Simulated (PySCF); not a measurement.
# CH₅BO₂S: NMR shifts at several levels of theory

Aim: compute the NMR shifts of CH₅BO₂S (`OB(O)CS`) at several levels, and see how far they spread and what each costs.

Computed with PySCF 2.14.0, with density-fitted response routines of our own, on a single molecule in the gas phase. Atoms are numbered from 0 throughout.

### 1 Starting geometry

10 atoms, charge 0, multiplicity 1; geometry from: GFN2-xTB. The atoms were then displaced at random by about 0.01 Å, so the start is not that level's minimum.

Bonds of the start (Å): O0–B1 1.34, B1–O2 1.36, B1–C3 1.62, C3–S4 1.81, O0–H5 0.99, O2–H6 0.93, C3–H7 1.09, C3–H8 1.10, S4–H9 1.32.

### 2 Optimising the geometry at PBE0-D3(BJ)/def2-SVP

The job: settings as JSON, then the geometry in Å.

```
{"job": {"xc": "PBE0", "basis": "def2-SVP", "d3": "d3bj", "grid": 1, "shake": 0.01, "kind": "geom"}, "charge": 0, "multiplicity": 1}
O     -0.344610     0.813650    -1.147430
B     -0.574550     0.025590    -0.087800
O     -1.767420    -0.558230     0.203200
C      0.687870    -0.233180     0.899980
S      2.221370    -0.577980     0.005370
H     -1.106720     1.002570    -1.743580
H     -2.481710    -0.401380    -0.371430
H      0.853340     0.624100     1.552190
H      0.484240    -1.102340     1.550390
H      2.078620     0.386270    -0.881960
```

Started as:

```
$ OMP_NUM_THREADS=1 python probes_run.py task.json out
```

This one command runs all jobs of the session in turn.

Standard output:

```text
step   0  E = -614.05029417  max force = 0.029192
step   1  E = -614.05243126  max force = 0.016489
step   2  E = -614.05388289  max force = 0.005460
step   3  E = -614.05427645  max force = 0.005062
step   4  E = -614.05440547  max force = 0.002509
step   5  E = -614.05448670  max force = 0.000613
step   6  E = -614.05449850  max force = 0.000338
optimisation converged
```

It took 23 s on 1 thread of Arm Neoverse V2, shared host; peak memory 0.41 GiB.

Along the way:

```
step  energy from step 0 (eV)  largest force component (eV/Å)
   0                   0.0000                          1.5011
   1                  -0.0582                          0.8479
   2                  -0.0977                          0.2808
   3                  -0.1084                          0.2603
   4                  -0.1119                          0.1290
   5                  -0.1141                          0.0315
   6                  -0.1144                          0.0174
```

Close pairs (by a distance rule), those that changed most:

```
 bond  before (Å)  after (Å)  change (Å)
B1–C3       1.624      1.577      -0.046
O2–H6       0.930      0.962      +0.032
S4–H9       1.318      1.350      +0.032
O0–H5       0.986      0.961      -0.025
O0–B1       1.340      1.365      +0.024
C3–S4       1.809      1.824      +0.015
C3–H7       1.090      1.103      +0.013
C3–H8       1.105      1.099      -0.005
```

The next job starts from the end point, and lists it.

```
                         at the end point                value
  point group (found at 0.08 Å tolerance)                   C1
rotational constants (GHz, main isotopes)  7.738, 2.245, 1.888
                        dipole moment (D)                 4.02
```

### 3 Shielding tensors: PBE0/6-31G*

The job: settings as JSON, then the geometry in Å.

```
{"job": {"kind": "nmr", "xc": "PBE0", "basis": "6-31G*", "pop": true}, "charge": 0, "multiplicity": 1}
O     -0.374588     0.741306    -1.220093
B     -0.544326    -0.037851    -0.112647
O     -1.651114    -0.796560     0.122358
C      0.606914    -0.041689     0.965501
S      2.235796    -0.394257     0.224203
H     -1.087207     0.715614    -1.864513
H     -2.330381    -0.762212    -0.558381
H      0.638673     0.913001     1.517345
H      0.431723    -0.837884     1.702786
H      2.125128     0.481328    -0.797760
```

Level: GIAO PBE0/6-31G* NMR shielding, non-relativistic, gas phase.

Standard output:

```text
coarse grid: 9072 points
cycle   1  E = -614.2106363279  dE =  5.886e-01  |g| = 8.340e-01  |ddm| = 2.972e+00
cycle   2  E = -614.1289238905  dE =  8.171e-02  |g| = 1.082e+00  |ddm| = 1.396e+00
cycle   3  E = -614.3460352085  dE = -2.171e-01  |g| = 6.493e-02  |ddm| = 7.837e-01
cycle   4  E = -614.3469937274  dE = -9.585e-04  |g| = 1.999e-02  |ddm| = 8.590e-02
cycle   5  E = -614.3470882105  dE = -9.448e-05  |g| = 7.517e-03  |ddm| = 2.628e-02
cycle   6  E = -614.3471019880  dE = -1.378e-05  |g| = 1.678e-03  |ddm| = 8.276e-03
cycle   7  E = -614.3471026144  dE = -6.264e-07  |g| = 4.385e-04  |ddm| = 1.834e-03
final grid: 83440 points
cycle   8  E = -614.2929492915  dE = -1.699e-05  |g| = 6.991e-03  |ddm| = 1.890e-02
cycle   9  E = -614.2929400007  dE =  9.291e-06  |g| = 9.383e-03  |ddm| = 1.442e-02
cycle  10  E = -614.2929616455  dE = -2.164e-05  |g| = 4.184e-04  |ddm| = 8.243e-03
cycle  11  E = -614.2929616892  dE = -4.370e-08  |g| = 1.186e-04  |ddm| = 5.934e-04
cycle  12  E = -614.2929616921  dE = -2.886e-09  |g| = 4.814e-05  |ddm| = 1.486e-04
cycle  13  E = -614.2929616926  dE = -4.865e-10  |g| = 1.253e-05  |ddm| = 4.701e-05
converged SCF energy = -614.2929616926

GIAO shielding tensors (ppm)
atom      isotropic    diamagn.    paramagn.     s11        s22        s33       span
  0 O      228.413     388.294    -159.880    142.549    258.281    284.410    141.861
  1 B       88.188     197.715    -109.527     75.689     84.134    104.742     29.053
  2 O      225.037     386.753    -161.716    143.553    263.754    267.804    124.251
  3 C      185.545     251.247     -65.702    176.508    183.258    196.868     20.360
  4 S      652.924    1054.566    -401.643    521.808    576.381    860.582    338.773
  5 H       29.443      28.633       0.810     24.386     25.133     38.809     14.423
  6 H       29.280      28.180       1.100     24.133     25.108     38.600     14.467
  7 H       30.103      29.776       0.328     24.433     28.718     37.159     12.726
  8 H       30.759      30.130       0.629     25.788     29.099     37.390     11.602
  9 H       30.408      29.540       0.868     22.375     30.264     38.585     16.210
```

Wall time 5.9 s (1 thread of Arm Neoverse V2, shared host); peak memory 0.47 GiB.

Shifts follow as δ = σ(reference) − σ, with reference shieldings (ppm) from runs at the same level and on the same kind of geometry: 1H TMS 31.96, 13C TMS 194.1, 17O H2O 324.2, 11B BF3·OEt2 112.3, 33S CS2 546. The references are single molecules in the gas phase, so shifts against H2O, NH3, PH3, H3PO4 or CFCl3 are not on the usual liquid scales and can be off by tens of ppm. Atoms listed in one row are averaged.

```
 atoms                               environment  σ (ppm)  δ (ppm)
    C3                 sp3 CH2 bonded to B and S    185.5      8.6
H5, H6         hydrogen on an oxygen bonded to B    29.36     2.60
    H9                hydrogen on a thiol sulfur    30.41     1.55
H7, H8  hydrogen on an sp3 CH2 bonded to B and S    30.43     1.53
O0, O2                     oxygen bonded to B, H    226.7     97.5
    B1                    boron bonded to C, 2 O     88.2     24.1
    S4                              thiol sulfur      653     -107
```

The run also stored atomic charges by several schemes (e):

```
 atoms  Mulliken    IAO  Hirshfeld  ESP fit
O0, O2     -0.59  -0.54      -0.25    -0.64
    B1      0.57   0.53       0.22     0.57
    C3     -0.68  -0.50      -0.12    -0.37
    S4     -0.10  -0.06      -0.11    -0.33
```

Mayer bond orders: O0–B1 1.21, B1–O2 1.23, B1–C3 0.93, C3–S4 0.99.

### 4 NMR shieldings: PBE0/6-311+G(2d,p)

Settings changed since step 3:

```diff
@@ -1,2 +1,2 @@
-{"job": {"kind": "nmr", "xc": "PBE0", "basis": "6-31G*", "pop": true}, "charge": 0, "multiplicity": 1}
+{"job": {"kind": "nmr", "xc": "PBE0", "basis": "6-311+G(2d,p)", "pop": true}, "charge": 0, "multiplicity": 1}
 O     -0.374588     0.741306    -1.220093
```

With the program's defaults for keys left out, this is: GIAO PBE0/6-311+G(2d,p) NMR shielding, non-relativistic, gas phase.

Standard output:

```text
coarse grid: 9072 points
cycle   1  E = -614.2756949468  dE =  5.664e-01  |g| = 8.700e-01  |ddm| = 2.609e+00
cycle   2  E = -614.1452267823  dE =  1.305e-01  |g| = 1.229e+00  |ddm| = 1.354e+00
cycle   3  E = -614.4120324524  dE = -2.668e-01  |g| = 6.657e-02  |ddm| = 7.765e-01
cycle   4  E = -614.4128625090  dE = -8.301e-04  |g| = 2.833e-02  |ddm| = 1.125e-01
cycle   5  E = -614.4130417396  dE = -1.792e-04  |g| = 6.756e-03  |ddm| = 3.601e-02
cycle   6  E = -614.4130511836  dE = -9.444e-06  |g| = 2.709e-03  |ddm| = 7.678e-03
final grid: 83440 points
cycle   7  E = -614.4184162434  dE = -4.300e-05  |g| = 1.121e-02  |ddm| = 3.953e-02
cycle   8  E = -614.4183917830  dE =  2.446e-05  |g| = 1.500e-02  |ddm| = 1.778e-02
cycle   9  E = -614.4184410314  dE = -4.925e-05  |g| = 1.070e-03  |ddm| = 1.081e-02
cycle  10  E = -614.4184412123  dE = -1.809e-07  |g| = 3.659e-04  |ddm| = 9.067e-04
cycle  11  E = -614.4184412365  dE = -2.421e-08  |g| = 1.241e-04  |ddm| = 3.325e-04
cycle  12  E = -614.4184412393  dE = -2.820e-09  |g| = 2.596e-05  |ddm| = 9.922e-05
cycle  13  E = -614.4184412395  dE = -1.576e-10  |g| = 6.721e-06  |ddm| = 3.773e-05
converged SCF energy = -614.4184412395

GIAO shielding tensors (ppm)
atom      isotropic    diamagn.    paramagn.     s11        s22        s33       span
  0 O      213.909     390.773    -176.864    122.913    246.163    272.652    149.738
  1 B       74.544     183.452    -108.908     60.109     69.850     93.673     33.563
  2 O      212.511     387.457    -174.946    127.632    249.718    260.183    132.551
  3 C      175.892     241.021     -65.129    165.662    173.110    188.904     23.242
  4 S      625.587    1053.705    -428.118    487.568    545.035    844.159    356.591
  5 H       29.167      32.636      -3.469     23.830     25.039     38.633     14.803
  6 H       29.080      32.154      -3.074     23.518     25.038     38.683     15.165
  7 H       29.386      27.981       1.404     23.655     28.061     36.440     12.785
  8 H       30.140      28.677       1.463     25.476     28.465     36.480     11.004
  9 H       29.684      29.350       0.334     21.844     29.505     37.703     15.859
```

It took 14 s on 1 thread of Arm Neoverse V2, shared host; peak memory 0.86 GiB.

Key values: δ C3 10.5, O0 113.4, B1 27.9, S4 -118, H5 2.39, H9 1.83 ppm (means over like atoms).

### 5 Shielding tensors: PBE0/def2-SVP

Settings changed since step 4:

```diff
@@ -1,2 +1,2 @@
-{"job": {"kind": "nmr", "xc": "PBE0", "basis": "6-311+G(2d,p)", "pop": true}, "charge": 0, "multiplicity": 1}
+{"job": {"kind": "nmr", "xc": "PBE0", "basis": "def2-SVP", "pop": true}, "charge": 0, "multiplicity": 1}
 O     -0.374588     0.741306    -1.220093
```

Method: GIAO PBE0/def2-SVP NMR shielding, non-relativistic, gas phase.

Standard output:

```text
coarse grid: 9072 points
cycle   1  E = -613.8437322161  dE =  5.384e-01  |g| = 8.201e-01  |ddm| = 3.232e+00
cycle   2  E = -613.7562392788  dE =  8.749e-02  |g| = 1.083e+00  |ddm| = 1.557e+00
cycle   3  E = -613.9724577901  dE = -2.162e-01  |g| = 6.277e-02  |ddm| = 8.883e-01
cycle   4  E = -613.9733129430  dE = -8.552e-04  |g| = 1.933e-02  |ddm| = 8.615e-02
cycle   5  E = -613.9733951414  dE = -8.220e-05  |g| = 7.696e-03  |ddm| = 2.576e-02
cycle   6  E = -613.9734097067  dE = -1.457e-05  |g| = 1.638e-03  |ddm| = 8.742e-03
cycle   7  E = -613.9734102638  dE = -5.571e-07  |g| = 4.825e-04  |ddm| = 1.829e-03
final grid: 83440 points
cycle   8  E = -614.0481207161  dE = -2.278e-05  |g| = 7.515e-03  |ddm| = 2.193e-02
cycle   9  E = -614.0481097191  dE =  1.100e-05  |g| = 1.027e-02  |ddm| = 1.513e-02
cycle  10  E = -614.0481337868  dE = -2.407e-05  |g| = 4.263e-04  |ddm| = 8.798e-03
cycle  11  E = -614.0481338306  dE = -4.381e-08  |g| = 1.221e-04  |ddm| = 6.209e-04
cycle  12  E = -614.0481338338  dE = -3.132e-09  |g| = 5.359e-05  |ddm| = 1.763e-04
cycle  13  E = -614.0481338344  dE = -6.062e-10  |g| = 1.415e-05  |ddm| = 5.289e-05
converged SCF energy = -614.0481338344

GIAO shielding tensors (ppm)
atom      isotropic    diamagn.    paramagn.     s11        s22        s33       span
  0 O      235.343     380.170    -144.827    146.409    265.712    293.908    147.499
  1 B       83.413     204.207    -120.794     68.333     80.855    101.052     32.720
  2 O      231.305     377.965    -146.660    146.417    269.318    278.180    131.763
  3 C      185.537     247.460     -61.923    176.233    182.691    197.686     21.453
  4 S      686.014    1053.764    -367.751    553.901    624.809    879.331    325.430
  5 H       28.692      31.129      -2.437     23.167     24.078     38.832     15.665
  6 H       28.513      30.398      -1.885     22.816     24.115     38.607     15.791
  7 H       29.759      29.921      -0.162     23.971     28.024     37.281     13.310
  8 H       30.412      30.498      -0.085     25.406     28.669     37.163     11.757
  9 H       30.069      30.461      -0.393     21.956     29.711     38.539     16.583
```

Run time: 6.5 s. Hardware: 1 thread of Arm Neoverse V2, shared host; peak memory 0.51 GiB.

This run: δ C3 8.2, O0 109.7, B1 27.3, S4 -119, H5 2.74, H9 1.27 ppm (means over like atoms).

### 6 NMR shieldings: PBE0/def2-TZVP

Settings changed since step 5:

```diff
@@ -1,2 +1,2 @@
-{"job": {"kind": "nmr", "xc": "PBE0", "basis": "def2-SVP", "pop": true}, "charge": 0, "multiplicity": 1}
+{"job": {"kind": "nmr", "xc": "PBE0", "basis": "def2-TZVP", "pop": true}, "charge": 0, "multiplicity": 1}
 O     -0.374588     0.741306    -1.220093
```

With the program's defaults for keys left out, this is: GIAO PBE0/def2-TZVP NMR shielding, non-relativistic, gas phase.

Standard output:

```text
coarse grid: 9072 points
cycle   1  E = -614.3018492157  dE =  5.713e-01  |g| = 8.741e-01  |ddm| = 2.395e+00
cycle   2  E = -614.1775289108  dE =  1.243e-01  |g| = 1.227e+00  |ddm| = 1.296e+00
cycle   3  E = -614.4396856468  dE = -2.622e-01  |g| = 6.369e-02  |ddm| = 8.138e-01
cycle   4  E = -614.4404793007  dE = -7.937e-04  |g| = 2.682e-02  |ddm| = 7.710e-02
cycle   5  E = -614.4406358814  dE = -1.566e-04  |g| = 6.827e-03  |ddm| = 2.642e-02
cycle   6  E = -614.4406460631  dE = -1.018e-05  |g| = 2.550e-03  |ddm| = 6.086e-03
cycle   7  E = -614.4406473782  dE = -1.315e-06  |g| = 5.702e-04  |ddm| = 1.881e-03
final grid: 83440 points
cycle   8  E = -614.4368290961  dE = -6.025e-05  |g| = 7.806e-03  |ddm| = 4.364e-02
cycle   9  E = -614.4368191866  dE =  9.909e-06  |g| = 1.002e-02  |ddm| = 9.967e-03
cycle  10  E = -614.4368402680  dE = -2.108e-05  |g| = 8.476e-04  |ddm| = 6.165e-03
cycle  11  E = -614.4368404015  dE = -1.336e-07  |g| = 2.067e-04  |ddm| = 6.481e-04
cycle  12  E = -614.4368404103  dE = -8.813e-09  |g| = 7.505e-05  |ddm| = 2.237e-04
cycle  13  E = -614.4368404115  dE = -1.149e-09  |g| = 2.412e-05  |ddm| = 6.087e-05
cycle  14  E = -614.4368404116  dE = -1.193e-10  |g| = 5.142e-06  |ddm| = 1.902e-05
converged SCF energy = -614.4368404116

GIAO shielding tensors (ppm)
atom      isotropic    diamagn.    paramagn.     s11        s22        s33       span
  0 O      216.358     386.699    -170.341    126.054    248.830    274.190    148.136
  1 B       75.027     197.197    -122.169     60.396     70.415     94.271     33.875
  2 O      214.544     384.624    -170.080    129.723    253.127    260.782    131.059
  3 C      177.309     243.256     -65.946    167.078    175.500    189.350     22.272
  4 S      609.751    1054.220    -444.469    467.316    526.523    835.415    368.099
  5 H       29.114      30.364      -1.250     23.823     24.986     38.535     14.713
  6 H       29.004      29.845      -0.842     23.500     24.964     38.547     15.047
  7 H       29.472      28.746       0.726     23.842     28.089     36.485     12.643
  8 H       30.226      29.341       0.885     25.603     28.544     36.533     10.930
  9 H       29.592      30.002      -0.410     21.933     29.227     37.616     15.684
```

Wall time 17 s (1 thread of Arm Neoverse V2, shared host); peak memory 0.89 GiB.

Key values: δ C3 9.3, O0 117.1, B1 27.6, S4 -118, H5 2.42, H9 1.89 ppm (means over like atoms).

### 7 NMR shieldings: PBE0/cc-pVDZ

Settings changed since step 6:

```diff
@@ -1,2 +1,2 @@
-{"job": {"kind": "nmr", "xc": "PBE0", "basis": "def2-TZVP", "pop": true}, "charge": 0, "multiplicity": 1}
+{"job": {"kind": "nmr", "xc": "PBE0", "basis": "cc-pVDZ", "pop": true}, "charge": 0, "multiplicity": 1}
 O     -0.374588     0.741306    -1.220093
```

Method: GIAO PBE0/cc-pVDZ NMR shielding, non-relativistic, gas phase.

Standard output:

```text
coarse grid: 9072 points
cycle   1  E = -614.2087115149  dE =  6.034e-01  |g| = 8.294e-01  |ddm| = 5.918e+00
cycle   2  E = -614.1203722460  dE =  8.834e-02  |g| = 1.093e+00  |ddm| = 2.470e+00
cycle   3  E = -614.3399544672  dE = -2.196e-01  |g| = 6.263e-02  |ddm| = 1.340e+00
cycle   4  E = -614.3408211554  dE = -8.667e-04  |g| = 1.961e-02  |ddm| = 1.576e-01
cycle   5  E = -614.3409082338  dE = -8.708e-05  |g| = 7.665e-03  |ddm| = 4.602e-02
cycle   6  E = -614.3409229335  dE = -1.470e-05  |g| = 1.637e-03  |ddm| = 1.259e-02
cycle   7  E = -614.3409235011  dE = -5.676e-07  |g| = 4.801e-04  |ddm| = 3.205e-03
final grid: 83440 points
cycle   8  E = -614.3466610780  dE = -2.086e-05  |g| = 6.935e-03  |ddm| = 4.511e-02
cycle   9  E = -614.3466511685  dE =  9.910e-06  |g| = 9.448e-03  |ddm| = 2.590e-02
cycle  10  E = -614.3466729901  dE = -2.182e-05  |g| = 4.150e-04  |ddm| = 1.476e-02
cycle  11  E = -614.3466730321  dE = -4.201e-08  |g| = 1.308e-04  |ddm| = 9.895e-04
cycle  12  E = -614.3466730357  dE = -3.628e-09  |g| = 5.143e-05  |ddm| = 2.584e-04
cycle  13  E = -614.3466730363  dE = -5.591e-10  |g| = 1.466e-05  |ddm| = 7.610e-05
converged SCF energy = -614.3466730363

GIAO shielding tensors (ppm)
atom      isotropic    diamagn.    paramagn.     s11        s22        s33       span
  0 O      233.534     377.952    -144.419    144.050    265.063    291.488    147.438
  1 B       86.723     207.045    -120.322     72.079     82.013    106.077     33.998
  2 O      229.363     376.411    -147.048    144.228    269.155    274.707    130.479
  3 C      186.734     246.775     -60.041    176.630    184.307    199.264     22.634
  4 S      679.046    1055.393    -376.347    550.260    615.357    871.522    321.262
  5 H       28.924      31.575      -2.651     23.623     24.401     38.749     15.126
  6 H       28.748      31.006      -2.258     23.275     24.414     38.554     15.279
  7 H       29.540      29.937      -0.398     23.916     27.956     36.747     12.831
  8 H       30.278      30.348      -0.070     25.425     28.592     36.817     11.392
  9 H       29.910      30.398      -0.488     21.867     29.539     38.324     16.457
```

Run time: 7.2 s. Hardware: 1 thread of Arm Neoverse V2, shared host; peak memory 0.54 GiB.

This run: δ C3 10.0, O0 111.9, B1 27.1, S4 -130, H5 2.45, H7 1.38 ppm (means over like atoms).

### 8 Nuclear shieldings: PBE0/cc-pVTZ

Settings changed since step 7:

```diff
@@ -1,2 +1,2 @@
-{"job": {"kind": "nmr", "xc": "PBE0", "basis": "cc-pVDZ", "pop": true}, "charge": 0, "multiplicity": 1}
+{"job": {"kind": "nmr", "xc": "PBE0", "basis": "cc-pVTZ", "pop": true}, "charge": 0, "multiplicity": 1}
 O     -0.374588     0.741306    -1.220093
```

Method: GIAO PBE0/cc-pVTZ NMR shielding, non-relativistic, gas phase.

Standard output:

```text
coarse grid: 9072 points
cycle   1  E = -614.3045090788  dE =  5.717e-01  |g| = 8.714e-01  |ddm| = 6.154e+00
cycle   2  E = -614.1880448381  dE =  1.165e-01  |g| = 1.214e+00  |ddm| = 2.470e+00
cycle   3  E = -614.4409809909  dE = -2.529e-01  |g| = 6.067e-02  |ddm| = 1.437e+00
cycle   4  E = -614.4417096164  dE = -7.286e-04  |g| = 2.514e-02  |ddm| = 1.372e-01
cycle   5  E = -614.4418500060  dE = -1.404e-04  |g| = 6.860e-03  |ddm| = 4.560e-02
cycle   6  E = -614.4418611760  dE = -1.117e-05  |g| = 2.174e-03  |ddm| = 1.111e-02
cycle   7  E = -614.4418621243  dE = -9.483e-07  |g| = 6.077e-04  |ddm| = 3.298e-03
final grid: 83440 points
cycle   8  E = -614.4359539257  dE = -6.917e-05  |g| = 7.566e-03  |ddm| = 7.934e-02
cycle   9  E = -614.4359438157  dE =  1.011e-05  |g| = 9.978e-03  |ddm| = 2.302e-02
cycle  10  E = -614.4359654899  dE = -2.167e-05  |g| = 6.768e-04  |ddm| = 1.358e-02
cycle  11  E = -614.4359655803  dE = -9.045e-08  |g| = 2.156e-04  |ddm| = 1.035e-03
cycle  12  E = -614.4359655906  dE = -1.029e-08  |g| = 7.049e-05  |ddm| = 3.837e-04
cycle  13  E = -614.4359655916  dE = -1.026e-09  |g| = 2.153e-05  |ddm| = 1.007e-04
cycle  14  E = -614.4359655917  dE = -9.118e-11  |g| = 5.158e-06  |ddm| = 3.198e-05
converged SCF energy = -614.4359655917

GIAO shielding tensors (ppm)
atom      isotropic    diamagn.    paramagn.     s11        s22        s33       span
  0 O      217.687     380.370    -162.683    127.357    250.449    275.256    147.898
  1 B       75.556     198.721    -123.165     61.612     70.505     94.550     32.937
  2 O      215.431     378.447    -163.016    129.496    255.665    261.133    131.637
  3 C      177.342     243.019     -65.677    167.315    175.215    189.497     22.182
  4 S      651.302    1054.804    -403.502    517.190    577.645    859.071    341.881
  5 H       28.638      31.586      -2.948     23.153     24.285     38.475     15.322
  6 H       28.499      30.968      -2.469     22.812     24.266     38.420     15.608
  7 H       29.287      28.980       0.307     23.573     27.846     36.441     12.869
  8 H       30.019      29.338       0.681     25.292     28.287     36.478     11.186
  9 H       29.512      30.295      -0.783     21.762     29.051     37.722     15.959
```

Wall time 23 s (1 thread of Arm Neoverse V2, shared host); peak memory 0.95 GiB.

In short: δ C3 9.9, O0 118.3, B1 27.2, S4 -126, H5 2.72, H9 1.78 ppm (means over like atoms).

[end of part 1 of 2]
